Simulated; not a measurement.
**GdB2 (AlB2 type): the equilibrium volume**

Aim: the volume at which the pressure of GdB2 (AlB2 type) vanishes.

Program: an electronic-structure code. Level of theory: DFT r²SCAN, scalar-relativistic, plane waves, PAW (the target; the first runs use scalar-relativistic PBE). These are calculated values, not measurements.

4 further runs of the same task are left out: 1 for a known fault of the program, 3 that didn't finish.

### Step 1. The system as given

The structure is hexagonal, space group P6/mmm (No. 191). The conventional cell has a = 3.430 Å, b = 3.430 Å, c = 3.714 Å, α = 90.00°, β = 90.00°, γ = 120.00°. Gd (site symmetry 6/mmm) is surrounded by 12 B at 2.71 Å. Around B (site symmetry -6m2) lie 3 B at 1.98 Å and 6 Gd at 2.71 Å.

Structure file:

```cif
data_structure
_symmetry_space_group_name_H-M 'P6/mmm'
_symmetry_Int_Tables_number 191
_cell_length_a 3.4298
_cell_length_b 3.4298
_cell_length_c 3.7137
_cell_angle_alpha 90.000
_cell_angle_beta 90.000
_cell_angle_gamma 120.000
_cell_volume 37.83
loop_
_atom_site_label
_atom_site_type_symbol
_atom_site_symmetry_multiplicity
_atom_site_Wyckoff_symbol
_atom_site_fract_x
_atom_site_fract_y
_atom_site_fract_z
_atom_site_occupancy
Gd1 Gd 1 a 0.00000 0.00000 0.00000 1
B1 B 2 d 0.33333 0.66667 0.50000 1
```

The moments start at Gd 7.00 μB.

### Step 2. Full relaxation (PBE, 6×6×6 mesh)

The input, input.yaml:

```yaml
crystal:
  lattice:
    - [3.4298075416, 0.0, 0.0]
    - [-1.7149037708, 2.9703004611, 0.0]
    - [0.0, 0.0, 3.7136654902]
  atoms:
    - { symbol: Gd, position: [0.0, 0.0, 0.0], spin: 7.0 }
    - { symbol: B, position: [0.3333333333, 0.6666666667, 0.5] }
    - { symbol: B, position: [0.6666666667, 0.3333333333, 0.5] }
basis:
  ecutwfc: 420
  ecutrho_ratio: 4
kpoints:
  mp_grid: { grid: [6, 6, 6] }
hamiltonian:
  xc: pbe
scf:
  occupations: { method: gaussian, width: 0.05 }
output:
  forces: true
  stress: true
  eigenvalues: true
  populations: true
magnetization:
  spin_polarized: true
relax:
  f_tol: 0.03
  max_steps: 60
  cell: { stress_tol: 0.3 }
```

On the command line:

```bash
$ dft run input.yaml --threads 2 --pin off --max-ram 3072MiB --backend cpu --events-out ev --progress --plain --runs-dir out
```

Log:

```text
Warning: RAYON_NUM_THREADS=2 ignored (pool sized by the plan → 2); use --threads N
Gd: projections on atomic orbitals take those of the free atom [Kr 4d10] 4f7 5s2 5p6 5d1 6s2, of charge +0.00 (hamiltonian.pseudopotentials.projection_atoms); the dataset's partial waves leave at most 2.5e-4 of an orbital's norm unspanned inside its sphere
Engine: dft, x86_64-unknown-linux-gnu
Pseudopotentials: kind: paw
Pseudopotential: Gd, paw, valence charge 18, recommended cutoff 420 eV (normal), Gd.paw
Pseudopotential: B, paw, valence charge 3, recommended cutoff 420 eV (normal), B.paw
Functional definition: PBE
  parameter kappa = 0.804
  parameter beta = 0.06672455060314922
  exchange = pbe_x(kappa = kappa, mu = beta*pi^2/3)
  correlation = pbe_c(beta = beta)
Crystal: 3 atoms, lattice volume = 37.833 Å³
Basis set: ecut = 420 eV, 733 PW (Γ), exchange–correlation on 48×48×50 points (8 copies of the dense FFT grid, shifted against one another)
Bands: 20, of which v1, the nominal top of the filled ones, is band 12 counted from 1 (11 counted from 0)
Symmetry: 24 space group operations
Space group: P6/mmm (ITA 191), of the structure as read, at distance tolerance 3.4e-5 Å
Magnetic group: BNS 191.233 (UNI 1463), of the structure as read, at distance tolerance 3.4e-5 Å
k-points: 28 of 216
Non-local potential: Gd, projectors of the file, l = 0: 3, l = 1: 2, l = 2: 2, l = 3: 3
Non-local potential: B, projectors of the file, l = 0: 2, l = 1: 2, l = 2: 1
PAW form: soft (Blöchl's): semilocal exchange-correlation on the pseudo side does not see the compensation charge
PAW one-centre angular grid: Gd, 590 points (default); XC on 64 Gauss nodes
PAW one-centre angular grid: B, 110 points (default); XC on 64 Gauss nodes
Initial density: superposition of atomic densities (chi_scale 0.1, normalization cell, long waves kept (reshape's long-wave potential 0.00 eV rms))
Starting moments: Σ|m| = 7 μB on 1 of 3 sites
Initial wavefunctions: pseudopotential atomic-orbital guess
Functional: x = pbe(κ = 0.804, μ = 0.2195149727645171), c = pbe(β = 0.06672455060314922)
SCF iter   1: F=—  HF=-9645.363636 eV  |F-HF|=—  |Δ(HF+E_count)|=         —  Δρ=5.75e-2 (↑2.46e-2 ↓5.75e-2)  dr2=3.18e0  dr2_m=1.50e-1  M=7.068 μB ∫|m|=7.083 μB  β_m=0.30  ethr=3.10e-3  ⟨swp⟩=5.8  Hψ=4940  notcnv=0
Mixer restart at iter 1: flushing history
preconditioner: auto → none  [metal: Δε(μ)=0.025 eV  Ē_g=11.410 eV  σ=0.050 eV  W_gap=0.27  n_scr=8 (ndim 8)  ℏωp=28.3 eV  f_vac=0.000  D(μ)=3.30/eV (n_scr^D=28)  sad-step TF]
SCF iter   2: F=—  HF=-9645.381543 eV  |F-HF|=—  |Δ(HF+E_count)|=   1.79e-2  Δρ=4.34e-2 (↑1.69e-2 ↓4.34e-2)  dr2=1.54e0  dr2_m=1.40e-1  M=7.163 μB ∫|m|=7.167 μB  β_m=0.65  ethr=3.10e-3  ⟨swp⟩=2.5  Hψ=2341  notcnv=0  defer=73
SCF iter   3: F=—  HF=-9645.389782 eV  |F-HF|=—  |Δ(HF+E_count)|=   8.24e-3  Δρ=1.36e-2 (↑1.36e-2 ↓1.02e-2)  dr2=1.63e-1  dr2_m=1.91e-3  M=7.269 μB ∫|m|=7.301 μB  β_m=0.57  ethr=3.10e-3  ⟨swp⟩=3.2  Hψ=2501  notcnv=0  defer=73
SCF iter   4: F=—  HF=-9645.315246 eV  |F-HF|=—  |Δ(HF+E_count)|=   7.45e-2  Δρ=1.90e-3 (↑1.90e-3 ↓1.80e-3)  dr2=1.14e-3  dr2_m=4.82e-4  M=7.269 μB ∫|m|=7.310 μB  β_m=0.64  ethr=6.77e-4  ⟨swp⟩=2.7  Hψ=2818  notcnv=0  defer=101
SCF iter   5: F=—  HF=-9645.318049 eV  |F-HF|=—  |Δ(HF+E_count)|=   2.80e-3  Δρ=1.11e-3 (↑1.11e-3 ↓4.53e-4)  dr2=6.64e-4  dr2_m=9.44e-5  M=7.269 μB ∫|m|=7.314 μB  β_m=0.82  ethr=4.75e-6  ⟨swp⟩=2.1  Hψ=2250  notcnv=0  defer=101
SCF iter   6: F=—  HF=-9645.318732 eV  |F-HF|=—  |Δ(HF+E_count)|=   6.83e-4  Δρ=3.60e-4 (↑1.92e-4 ↓3.60e-4)  dr2=1.90e-4  dr2_m=1.07e-5  M=7.269 μB ∫|m|=7.316 μB  β_m=0.79  ethr=2.77e-6  ⟨swp⟩=2.1  Hψ=2021  notcnv=0  defer=101
SCF iter   7: F=—  HF=-9645.318708 eV  |F-HF|=—  |Δ(HF+E_count)|=   2.39e-5  Δρ=4.40e-5 (↑2.79e-5 ↓4.40e-5)  dr2=5.96e-7  dr2_m=3.13e-7  M=7.269 μB ∫|m|=7.317 μB  β_m=0.76  ethr=7.93e-7  ⟨swp⟩=2.1  Hψ=1585  notcnv=0  defer=101
SCF iter   8: F=—  HF=-9645.318708 eV  |F-HF|=—  |Δ(HF+E_count)|=   4.34e-7  Δρ=1.58e-5 (↑1.58e-5 ↓1.51e-5)  dr2=1.21e-8  dr2_m=7.97e-8  M=7.269 μB ∫|m|=7.318 μB  β_m=0.88  ethr=2.48e-9  ⟨swp⟩=2.4  Hψ=1836  notcnv=0  defer=101
SCF iter   9: F=-9645.318709 eV  HF=-9645.318709 eV  |F-HF|=2.19e-8  |Δ(HF+E_count)|=   2.43e-7  Δρ=7.38e-6 (↑3.19e-6 ↓7.38e-6)  dr2=3.71e-8  dr2_m=5.97e-9  M=7.269 μB ∫|m|=7.318 μB  ethr=5.03e-11  ⟨swp⟩=6.8  Hψ=5460  notcnv=0
SCF 1 converged in 9 iterations: F = -9645.318709 eV  dr2 = 3.71e-8
relax step   1: F+E_penalty+E_count = -9645.31870864 eV  Δ(F+E_penalty+E_count) = +0.000e0 eV  max|allowed force component| = 1.110e-16 eV/Å  Δτ_max = 0.0000 Å  P = -1.687 GPa  Ω = 37.833 Å³  (9 SCF iters, dr2 threshold 1.00e-7 eV, accepted)
Crystal: 3 atoms, lattice volume = 37.982 Å³
Basis set: ecut = 420 eV, 757 PW (Γ), exchange–correlation on 48×48×50 points (8 copies of the dense FFT grid, shifted against one another)
Initial density: handed on by an earlier stage of this run
Starting moments: Σ|m| = 7 μB on 1 of 3 sites; this step starts from the density that it was given
Initial wavefunctions: those handed on with the density
iter 1 solved again at ethr=3.06e-5 eV; its pass at ethr=3.10e-3 eV (dr2=7.34e-3 eV) is discarded
SCF iter   1: F=—  HF=-9645.459001 eV  |F-HF|=—  |Δ(HF+E_count)|=         —  Δρ=1.16e-2 (↑9.49e-3 ↓1.16e-2)  dr2=7.31e-3  dr2_m=3.70e-2  M=7.259 μB ∫|m|=7.317 μB  β_m=0.30  ethr=3.06e-5  ⟨swp⟩=1.9  Hψ=8186  notcnv=0
preconditioner: auto → none  [insulator: Δε(μ)=0.055 eV  Ē_g=11.763 eV  σ=0.050 eV  W_gap=0.56  n_scr=8 (ndim 8)  ℏωp=28.3 eV  f_vac=0.000  D(μ)=1.25/eV (n_scr^D=8)  ε∞_Penn≈6.8]
SCF iter   2: F=—  HF=-9645.467246 eV  |F-HF|=—  |Δ(HF+E_count)|=   8.24e-3  Δρ=8.39e-3 (↑6.81e-3 ↓8.39e-3)  dr2=1.81e-3  dr2_m=1.95e-2  M=7.249 μB ∫|m|=7.315 μB  β_m=0.61  ethr=3.05e-5  ⟨swp⟩=2.2  Hψ=1697  notcnv=0
SCF iter   3: F=—  HF=-9645.479586 eV  |F-HF|=—  |Δ(HF+E_count)|=   1.23e-2  Δρ=1.79e-3 (↑1.79e-3 ↓1.62e-3)  dr2=5.54e-3  dr2_m=4.89e-4  M=7.256 μB ∫|m|=7.315 μB  β_m=0.50  ethr=7.55e-6  ⟨swp⟩=2.6  Hψ=2390  notcnv=0
SCF iter   4: F=—  HF=-9645.478298 eV  |F-HF|=—  |Δ(HF+E_count)|=   1.29e-3  Δρ=2.91e-4 (↑2.91e-4 ↓2.17e-4)  dr2=5.09e-5  dr2_m=1.25e-5  M=7.244 μB ∫|m|=7.312 μB  β_m=0.50  ethr=7.55e-6  ⟨swp⟩=2.2  Hψ=2235  notcnv=0  defer=2
SCF iter   5: F=—  HF=-9645.478305 eV  |F-HF|=—  |Δ(HF+E_count)|=   6.41e-6  Δρ=1.19e-4 (↑1.19e-4 ↓5.75e-5)  dr2=3.09e-6  dr2_m=1.75e-6  M=7.244 μB ∫|m|=7.312 μB  β_m=0.60  ethr=2.12e-7  ⟨swp⟩=2.1  Hψ=1863  notcnv=0
SCF iter   6: F=—  HF=-9645.478308 eV  |F-HF|=—  |Δ(HF+E_count)|=   2.72e-6  Δρ=2.26e-5 (↑2.03e-5 ↓2.26e-5)  dr2=9.91e-8  dr2_m=1.16e-7  M=7.244 μB ∫|m|=7.312 μB  β_m=0.72  ethr=1.29e-8  ⟨swp⟩=2.1  Hψ=1780  notcnv=0
SCF iter   7: F=—  HF=-9645.478308 eV  |F-HF|=—  |Δ(HF+E_count)|=   7.79e-7  Δρ=6.09e-6 (↑5.02e-6 ↓6.09e-6)  dr2=4.65e-9  dr2_m=9.21e-9  M=7.244 μB ∫|m|=7.312 μB  β_m=0.86  ethr=4.13e-10  ⟨swp⟩=2.6  Hψ=1903  notcnv=0
SCF iter   8: F=-9645.478308 eV  HF=-9645.478308 eV  |F-HF|=3.19e-9  |Δ(HF+E_count)|=   6.50e-8  Δρ=2.78e-6 (↑8.32e-7 ↓2.78e-6)  dr2=4.12e-9  dr2_m=4.98e-10  M=7.244 μB ∫|m|=7.312 μB  ethr=1.94e-11  ⟨swp⟩=3.5  Hψ=4795  notcnv=0
SCF 2 converged in 8 iterations: F = -9645.478308 eV  dr2 = 4.12e-9
relax step   2: F+E_penalty+E_count = -9645.47830842 eV  Δ(F+E_penalty+E_count) = -1.596e-1 eV  max|allowed force component| = 2.220e-16 eV/Å  Δτ_max = 0.0000 Å  P = -2.923 GPa  Ω = 37.982 Å³  energy of the carried Pulay correction = -3.995e-4 eV  (8 SCF iters, dr2 threshold 3.00e-7 eV, accepted)
Crystal: 3 atoms, lattice volume = 37.353 Å³
Basis set: ecut = 420 eV, 745 PW (Γ), exchange–correlation on 48×48×50 points (8 copies of the dense FFT grid, shifted against one another)
iter 1 solved again at ethr=3.88e-5 eV; its pass at ethr=3.10e-3 eV (dr2=9.32e-3 eV) is discarded
SCF iter   1: F=—  HF=-9645.500940 eV  |F-HF|=—  |Δ(HF+E_count)|=         —  Δρ=6.93e-3 (↑4.87e-3 ↓6.93e-3)  dr2=9.20e-3  dr2_m=1.07e-2  M=7.231 μB ∫|m|=7.309 μB  β_m=0.65  ethr=3.88e-5  ⟨swp⟩=2.0  Hψ=8094  notcnv=0
preconditioner: auto → none  [metal: Δε(μ)=0.023 eV  Ē_g=11.796 eV  σ=0.050 eV  W_gap=0.25  n_scr=8 (ndim 8)  ℏωp=28.5 eV  f_vac=0.000  D(μ)=2.27/eV (n_scr^D=22)]
SCF iter   2: F=—  HF=-9645.505900 eV  |F-HF|=—  |Δ(HF+E_count)|=   4.96e-3  Δρ=3.26e-3 (↑3.26e-3 ↓2.72e-3)  dr2=1.03e-2  dr2_m=2.04e-3  M=7.230 μB ∫|m|=7.301 μB  β_m=0.42  ethr=3.83e-5  ⟨swp⟩=3.0  Hψ=2625  notcnv=0
SCF iter   3: F=—  HF=-9645.503895 eV  |F-HF|=—  |Δ(HF+E_count)|=   2.00e-3  Δρ=2.41e-3 (↑1.77e-3 ↓2.41e-3)  dr2=4.57e-4  dr2_m=1.42e-3  M=7.231 μB ∫|m|=7.304 μB  β_m=0.48  ethr=3.83e-5  ⟨swp⟩=2.9  Hψ=2545  notcnv=0  defer=10
SCF iter   4: F=—  HF=-9645.504656 eV  |F-HF|=—  |Δ(HF+E_count)|=   7.61e-4  Δρ=6.54e-4 (↑5.51e-4 ↓6.54e-4)  dr2=2.02e-5  dr2_m=1.20e-4  M=7.231 μB ∫|m|=7.302 μB  β_m=0.57  ethr=1.90e-6  ⟨swp⟩=2.1  Hψ=1759  notcnv=0  defer=7
SCF iter   5: F=—  HF=-9645.504760 eV  |F-HF|=—  |Δ(HF+E_count)|=   1.04e-4  Δρ=1.01e-4 (↑8.29e-5 ↓1.01e-4)  dr2=8.06e-7  dr2_m=2.60e-6  M=7.231 μB ∫|m|=7.300 μB  β_m=0.62  ethr=8.40e-8  ⟨swp⟩=2.7  Hψ=1911  notcnv=0  defer=7
SCF iter   6: F=—  HF=-9645.504769 eV  |F-HF|=—  |Δ(HF+E_count)|=   8.86e-6  Δρ=3.95e-5 (↑2.53e-5 ↓3.95e-5)  dr2=3.45e-7  dr2_m=2.44e-7  M=7.231 μB ∫|m|=7.300 μB  β_m=0.77  ethr=3.36e-9  ⟨swp⟩=2.3  Hψ=1820  notcnv=0  defer=7
SCF iter   7: F=—  HF=-9645.504771 eV  |F-HF|=—  |Δ(HF+E_count)|=   2.41e-6  Δρ=1.29e-5 (↑1.29e-5 ↓8.88e-6)  dr2=4.45e-8  dr2_m=2.88e-8  M=7.231 μB ∫|m|=7.299 μB  β_m=0.83  ethr=1.44e-9  ⟨swp⟩=2.7  Hψ=2064  notcnv=0  defer=7
SCF iter   8: F=-9645.504771 eV  HF=-9645.504771 eV  |F-HF|=5.85e-9  |Δ(HF+E_count)|=   7.10e-8  Δρ=4.01e-6 (↑1.28e-6 ↓4.01e-6)  dr2=7.64e-9  dr2_m=1.23e-9  M=7.231 μB ∫|m|=7.299 μB  ethr=1.85e-10  ⟨swp⟩=4.4  Hψ=5504  notcnv=0
SCF 3 converged in 8 iterations: F = -9645.504771 eV  dr2 = 7.64e-9
relax step   3: F+E_penalty+E_count = -9645.50477129 eV  Δ(F+E_penalty+E_count) = -2.646e-2 eV  max|allowed force component| = 1.419e-16 eV/Å  Δτ_max = 0.0000 Å  P = -0.992 GPa  Ω = 37.353 Å³  energy of the carried Pulay correction = +1.830e-5 eV  (8 SCF iters, dr2 threshold 3.00e-7 eV, accepted)
[... 10 lines left out ...]
relax step   4: F+E_penalty+E_count = -9645.50574954 eV  Δ(F+E_penalty+E_count) = -9.783e-4 eV  max|allowed force component| = 2.776e-16 eV/Å  Δτ_max = 0.0000 Å  P = -0.213 GPa  Ω = 37.140 Å³  energy of the carried Pulay correction = +2.052e-4 eV  (6 SCF iters, dr2 threshold 3.00e-7 eV, accepted)
[... 9 lines left out ...]
relax step   5: F+E_penalty+E_count = -9645.50584283 eV  Δ(F+E_penalty+E_count) = -9.329e-5 eV  max|allowed force component| = 4.996e-16 eV/Å  Δτ_max = 0.0000 Å  P = -0.005 GPa  Ω = 37.086 Å³  energy of the carried Pulay correction = +2.549e-4 eV  (5 SCF iters, dr2 threshold 2.57e-7 eV, accepted)
Basis set: ecut = 420 eV, 733 PW (Γ), exchange–correlation on 48×48×54 points (8 copies of the dense FFT grid, shifted against one another)
Initial wavefunctions: pseudopotential atomic-orbital guess (no wavefunctions were taken with the density)
iter 1 solved again at ethr=2.32e-8 eV; its pass at ethr=3.10e-3 eV (dr2=5.58e-6 eV) is discarded
SCF iter   1: F=—  HF=-9645.506800 eV  |F-HF|=—  |Δ(HF+E_count)|=         —  Δρ=8.39e-5 (↑7.57e-5 ↓8.39e-5)  dr2=9.30e-7  dr2_m=1.65e-7  M=7.229 μB ∫|m|=7.295 μB  β_m=0.65  ethr=2.32e-8  ⟨swp⟩=3.6  Hψ=8671  notcnv=0
preconditioner: auto → none  [metal: Δε(μ)=0.042 eV  Ē_g=11.815 eV  σ=0.050 eV  W_gap=0.39  n_scr=8 (ndim 8)  ℏωp=28.6 eV  f_vac=0.000  D(μ)=2.52/eV (n_scr^D=22)]
SCF iter   2: F=—  HF=-9645.506808 eV  |F-HF|=—  |Δ(HF+E_count)|=   8.31e-6  Δρ=3.11e-5 (↑3.11e-5 ↓3.10e-5)  dr2=2.01e-7  dr2_m=3.16e-8  M=7.229 μB ∫|m|=7.295 μB  β_m=0.55  ethr=3.88e-9  ⟨swp⟩=2.0  Hψ=1789  notcnv=0
SCF iter   3: F=—  HF=-9645.506809 eV  |F-HF|=—  |Δ(HF+E_count)|=   1.08e-6  Δρ=1.04e-5 (↑9.60e-6 ↓1.04e-5)  dr2=2.25e-8  dr2_m=2.66e-9  M=7.229 μB ∫|m|=7.295 μB  β_m=0.53  ethr=8.37e-10  ⟨swp⟩=2.0  Hψ=1737  notcnv=0
SCF iter   4: F=—  HF=-9645.506810 eV  |F-HF|=—  |Δ(HF+E_count)|=   1.20e-7  Δρ=1.83e-6 (↑1.83e-6 ↓1.51e-6)  dr2=3.87e-9  dr2_m=1.24e-10  M=7.229 μB ∫|m|=7.295 μB  β_m=0.46  ethr=9.39e-11  ⟨swp⟩=2.0  Hψ=1791  notcnv=0
SCF iter   5: F=-9645.506810 eV  HF=-9645.506810 eV  |F-HF|=3.29e-10  |Δ(HF+E_count)|=  2.11e-10  Δρ=7.84e-7 (↑6.07e-7 ↓7.84e-7)  dr2=2.00e-10  dr2_m=3.56e-11  M=7.229 μB ∫|m|=7.295 μB  ethr=4.50e-12  ⟨swp⟩=3.3  Hψ=4394  notcnv=0
SCF 6 converged in 5 iterations: F = -9645.506810 eV  dr2 = 2.00e-10
relax step   6: F+E_penalty+E_count = -9645.50680953 eV  Δ(F+E_penalty+E_count) = -9.667e-4 eV  max|allowed force component| = 4.996e-16 eV/Å  Δτ_max = 0.0000 Å  P = +0.035 GPa  Ω = 37.086 Å³  stress off target by 1.60e-1 GPa  SCF on the basis re-selected at this cell (its energy is not comparable with the rows above)  (5 SCF iters)
basis re-selected at this cell: Δ(F+E_penalty+E_count) = -9.667e-4 eV, ΔP = +0.041 GPa vs the last step (what re-selecting the basis moved, of the pressure what is left beyond the Pulay correction that the steps carried, after the strain that the cell walked since its last selection, with what the two solves' SCF thresholds leave and, on support functions, any second-order correction that the steps lacked; it is no measure of the basis error at this ecutwfc). The dense FFT grid was sized anew with the basis: this SCF ran on 24×24×27 points, the steps before it on 24×24×25, so part of this shift can come from that change (see relax.cell in the input reference). This SCF's stress stands 1.60e-1 GPa from its target on what of the cell is left free (relax.cell.stress_tol is 3.00e-1 GPa) and its largest allowed force component is 5.00e-16 eV/Å (relax.f_tol is 3.00e-2 eV/Å): within both
SCF converged after 5 iterations
Magnetization: 7.2292 μB (15.6146 up, 8.3854 down)
Absolute magnetization: 7.2954 μB (∫|ρ↑−ρ↓|, with the PAW one-centre terms)
Spin contamination: 0.0332 ħ² per cell (⟨S²⟩ above its minimum at these occupations)
Per-site moments (μB) at R_I (Å): [(6.976495485754914, 1.1306355044838432), (-0.010816610011644249, 0.7843194739760986), (-0.010816610011644304, 0.7843194739760986)]
Free energy (F): -9645.506810 eV
Harris-Foulkes:  -9645.506810 eV  (|F-HF|=3.29e-10)
Internal energy: -9645.503654 eV  (E = F + TS)
E sigma→0 (E₀):  -9645.505232 eV
Entropy (-TS):   -0.003155 eV (-1.052 meV/atom)
Fermi energy:    14.267915 eV
--- Per-component energies (eV) ---
  E_band       = 79.005066
  E_kinetic    = 504.161527
  E_local      = -1918.965263  (includes V_loc(G=0)·N_el)
  E_nonlocal   = 306.394636
  E_hartree    = 813.390621
  E_xc         = -300.456036
  E_vxc        = -333.149376  (∫ρ·V_xc dr)
  E_paw        = -6604.080802  (= ΣΔE_a)
  E_vpaw       = -106.217225  (= ΣTr[D̂ρ^β])
  E_aug_tail   = -0.000006  (compensation charges beyond the density's cutoff)
  E_ewald      = -2445.948332
  E_smearing   = -0.003155  (= −TS)
  E_closure    = -0.000000  (closes the sum)
  Σ components = -9645.506810   (vs F -9645.506810, Δ=0.00e0)
--- Forces (eV/Å), atoms counted from 1 ---
  atom   1  Gd     0.00000000     0.00000000     0.00000000
  atom   2  B      0.00000000    -0.00000000     0.00000000
  atom   3  B     -0.00000000     0.00000000    -0.00000000
  max |Σ_I F_I| component: 3.70e-17 eV/Å
--- Stress (GPa, compression-positive) ---
       -0.027167       0.000000      -0.000000
        0.000000      -0.027167      -0.000000
       -0.000000      -0.000000       0.160165
  P = ⅓ Tr σ = 0.0353 GPa (0.353 kbar)
--- Band table (eV; the first three rows and the last of 56) ---
  k-point 0 ↑: bands = ["-29.6087", "-7.1293", "-6.4978", "-6.4978", "3.6052", "10.6497", "10.6800", "10.8582", "10.8582", "10.8909", "10.8909", "11.0042", "13.0303", "13.3852", "13.5781", "13.5781", "19.2574", "19.2574", "19.9218", "20.0379"]
  k-point 1 ↑: bands = ["-29.6066", "-7.2150", "-6.4934", "-6.4934", "3.9721", "10.6154", "10.6498", "10.8292", "10.8292", "10.9029", "10.9029", "11.0043", "11.6456", "13.8143", "13.8143", "14.6968", "18.5541", "18.5541", "18.6946", "18.6946"]
  k-point 2 ↑: bands = ["-29.6022", "-7.3792", "-6.4846", "-6.4846", "4.8491", "9.8464", "10.6502", "10.7775", "10.7775", "10.8457", "10.9283", "10.9283", "11.0043", "14.4307", "14.4307", "16.0139", "17.4100", "17.4100", "17.5302", "17.5302"]
  k-point 27 ↓: bands = ["-26.3493", "-5.2081", "-5.2081", "-4.8522", "7.4173", "7.4173", "11.3790", "14.1955", "14.1955", "15.8534", "16.0246", "16.0246", "16.1380", "16.1380", "16.1410", "16.2181", "20.9712", "22.4551", "22.4551", "22.8858"]
--- Relaxed structure (5 steps of the walk, 5 accepted, 1 SCFs on fresh bases) ---
  F+E_penalty+E_count = -9645.50680953 eV   max|allowed force component| = 4.996e-16 eV/Å   (the final SCF, on the basis selected at the relaxed cell)
  cell:  # Å, volume = 37.0861 Å³
    - [3.2932877049510267, -2.623562016830282e-33, -2.5415757038043363e-34]
    - [-1.6466438524755134, 2.8520708144585405, -3.859123254261268e-34]
    - [-2.7519217528960706e-34, -6.4137531176368085e-34, 3.9484043728370803]
  atoms:
    - { symbol: Gd, position: [9.016113931115382e-35, -5.988654411055092e-35, 3.0724484362137298e-84] }
    - { symbol: B, position: [0.33333333333333326, 0.6666666666666665, 0.5] }
    - { symbol: B, position: [0.6666666666666666, 0.33333333333333326, 0.5] }
--- Löwdin populations: 3 sites ---
  site symbol       q [e]    m [muB]
     0     Gd     17.4368     7.2291
     1      B      3.2703     0.0009
     2      B      3.2703     0.0009
  spilling = 0.000939 (of n_electrons = 24.000000)
```

Run time: 14 s. Hardware: 2 threads of Intel Xeon Platinum 8175M at 2.50GHz (Skylake/Cascade Lake), shared host; peak memory 0.4 GiB.

Relaxation path:

```
step  energy from step 1 (meV/atom)  largest force component (eV/Å)  pressure (GPa)  volume (Å³/atom)
   1                            0.0                           0.000           -1.69            12.611
   2                          -53.2                           0.000           -2.92            12.661
   3                          -62.0                           0.000           -0.99            12.451
   4                          -62.3                           0.000           -0.21            12.380
   5                          -62.4                           0.000           -0.01            12.362
   6                          -62.7                           0.000            0.04            12.362
```

Step 1 is the start. Step 6 repeats the geometry before it on a plane-wave basis chosen anew for the final cell, which shifts the energy by -0.3 meV/atom.

This gives: volume 12.362 Å³/atom, pressure 0.04 GPa, metallic, moments in the atoms' spheres Gd 6.98 μB.

(Continued in part 2 of 3.)
